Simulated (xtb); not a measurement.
# C4H3F3 (SMILES FC1=CCC1(F)F) at GFN2-xTB

We compute a structure relaxation of C4H3F3. 

Program for the calculation: xtb 6.7.1.

2 further runs of the same task are left out: 2 set aside as unsound or not needed.

**1. The system as given**

C4H3F3: 10 atoms, total charge 0, spin state singlet. As SMILES, `FC1=CCC1(F)F`. All atoms were displaced at random from a relaxed shape. The run starts from this shape.

Bond lengths: F1–C2 1.350 Å, C2–C3 1.378 Å, C3–C4 1.554 Å, C2–C5 1.493 Å, C4–C5 1.570 Å, C5–F6 1.307 Å, C5–F7 1.348 Å, C3–H8 0.997 Å, C4–H9 1.067 Å, C4–H10 1.084 Å. Some angles: F1–C2–C3 128.4°, F1–C2–C5 135.6°, C3–C2–C5 95.6°, C2–C3–C4 91.6°, C3–C4–C5 85.8°, C2–C5–C4 86.8°, C2–C5–F6 111.1°, C2–C5–F7 112.8°, C4–C5–F6 117.9°, C4–C5–F7 117.6°.

**2. A structure relaxation at GFN2-xTB**

xcontrol

```
$chrg 0
$spin 0
$opt
   hessian=old
$end
```

mol.xyz

```xyz
10

F     -1.874960    -1.499960     0.084700
C     -0.803130    -0.680140     0.109700
C      0.489840    -0.972510     0.484370
C      0.970590     0.455240     0.101400
C     -0.505480     0.701000    -0.372910
F     -1.215560     1.588180     0.272430
F     -0.720120     0.849320    -1.694980
H      0.959610    -1.788750     0.811540
H      1.206480     1.054250     0.951800
H      1.647200     0.291200    -0.729020
```

Command:

```
xtb mol.xyz --opt normal --input xcontrol | tee mol.out
```

Log:

```text
* xtb version 6.7.1
[...]
          :  # basis functions                  31          :
[...]
          :  # electrons                        40          :
[...]
          :  Hamiltonian                  GFN2-xTB          :
[...]
          :  net charge                          0          :
          :  unpaired electrons                  0          :
[...]
   *** convergence criteria satisfied after 11 iterations ***
[...]
   *** GEOMETRY OPTIMIZATION CONVERGED AFTER 7 ITERATIONS ***
[...]
   *** convergence criteria satisfied after 3 iterations ***
[...]
         ::                     SUMMARY                     ::
         :::::::::::::::::::::::::::::::::::::::::::::::::::::
         :: total energy             -24.233712100422 Eh    ::
         :: gradient norm              0.000644158536 Eh/a0 ::
         :: HOMO-LUMO gap              4.883577473627 eV    ::
         ::.................................................::
         :: SCC energy               -24.410665576822 Eh    ::
         :: -> isotropic ES            0.036604595413 Eh    ::
         :: -> anisotropic ES          0.000317326842 Eh    ::
         :: -> anisotropic XC         -0.010249928584 Eh    ::
         :: -> dispersion             -0.005323569175 Eh    ::
         :: repulsion energy           0.176953476400 Eh    ::
         :: add. restraining           0.000000000000 Eh    ::
         :: total charge              -0.000000000000 e     ::
         :::::::::::::::::::::::::::::::::::::::::::::::::::::
[...]
        20        2.0000           -0.4492057             -12.2235 (HOMO)
        21                         -0.2697376              -7.3399 (LUMO)
[...]
     #   Z          covCN         q      C6AA      α(0)
     1   9 F        0.784    -0.169    10.922     3.904
     2   6 C        3.068     0.147    24.744     8.157
     3   6 C        3.197    -0.055    28.812     8.750
     4   6 C        4.125    -0.082    21.981     6.659
     5   6 C        3.829     0.328    15.738     5.645
     6   9 F        0.787    -0.211    11.347     3.979
     7   9 F        0.787    -0.211    11.352     3.980
     8   1 H        0.926     0.086     1.918     2.165
     9   1 H        0.925     0.084     1.937     2.177
    10   1 H        0.925     0.084     1.937     2.176
[...]
molecular dipole:
                 x           y           z       tot (Debye)
 q only:        1.236      -0.367       0.443
   full:        1.297      -0.406       0.473       3.657
molecular quadrupole (traceless):
[...]
          | TOTAL ENERGY              -24.233712100422 Eh   |
          | GRADIENT NORM               0.000644158536 Eh/α |
          | HOMO-LUMO GAP               4.883577473627 eV   |
           -------------------------------------------------
[...]
```

Standard error:

```text
normal termination of xtb
```

It also wrote xtbopt.xyz:

```text
10
 energy: -24.233712100422 gnorm: 0.000644158536 xtb: 6.7.1
F           -1.90596302491321       -1.48710296001531        0.08405253616647
C           -0.79329103873034       -0.76810769132134        0.08926868941829
C            0.45978074297368       -0.98457855682643        0.47586706788175
C            0.93081198994080        0.39784411903596        0.08017067772332
C           -0.53221984869474        0.64576557868182       -0.37271878846920
F           -1.18418065070941        1.63480458521842        0.27800526093345
F           -0.69634509876681        0.89808015051147       -1.69122676451475
H            0.97616675532003       -1.81629194888247        0.91041287978184
H            1.24786500467994        1.04040228684011        0.89881467464169
H            1.65184516890006        0.43701443675778       -0.73361623356286
```

Wall time 0.066 s (1 thread of Intel Xeon Platinum 8488C (Sapphire Rapids), shared host).

Steps, from the record of the run:

```csv
step,energy from the first frame kept (eV)
0,0.0000
1,-0.4284
2,-0.5036
3,-0.5101
4,-0.5115
5,-0.5118
6,-0.5118
```

After the run. Bond lengths: F1–C2 1.325 Å, C2–C3 1.329 Å, C3–C4 1.513 Å, C2–C5 1.510 Å, C4–C5 1.551 Å, C5–F6 1.352 Å, C5–F7 1.352 Å, C3–H8 1.071 Å, C4–H9 1.088 Å, C4–H10 1.088 Å. Some angles: F1–C2–C3 134.8°, F1–C2–C5 130.7°, C3–C2–C5 94.5°, C2–C3–C4 93.9°, C3–C4–C5 85.9°, C2–C5–C4 85.6°, C2–C5–F6 117.0°, C2–C5–F7 116.9°, C4–C5–F6 115.5°, C4–C5–F7 115.4°.

**3. Results**

At GFN2-xTB:

```
                      quantity          value
       total energy at the end   -24.23371 Eh
                 dipole moment         3.66 D
                   HOMO energy      -12.22 eV
                   LUMO energy       -7.34 eV
                 HOMO–LUMO gap        4.88 eV
             dispersion energy  -13.98 kJ/mol
mean polarisability (D4 model)     47.6 bohr³
```

At the final geometry: Bond lengths: F1–C2 1.325 Å, C2–C3 1.329 Å, C3–C4 1.513 Å, C2–C5 1.510 Å, C4–C5 1.551 Å, C5–F6 1.352 Å, C5–F7 1.352 Å, C3–H8 1.071 Å, C4–H9 1.088 Å, C4–H10 1.088 Å. Some angles: F1–C2–C3 134.8°, F1–C2–C5 130.7°, C3–C2–C5 94.5°, C2–C3–C4 93.9°, C3–C4–C5 85.9°, C2–C5–C4 85.6°, C2–C5–F6 117.0°, C2–C5–F7 116.9°, C4–C5–F6 115.5°, C4–C5–F7 115.4°. The optimisation took 7 steps and changed the energy by -0.512 eV. Mulliken charges run from -0.21 on F7 to +0.33 on C5.
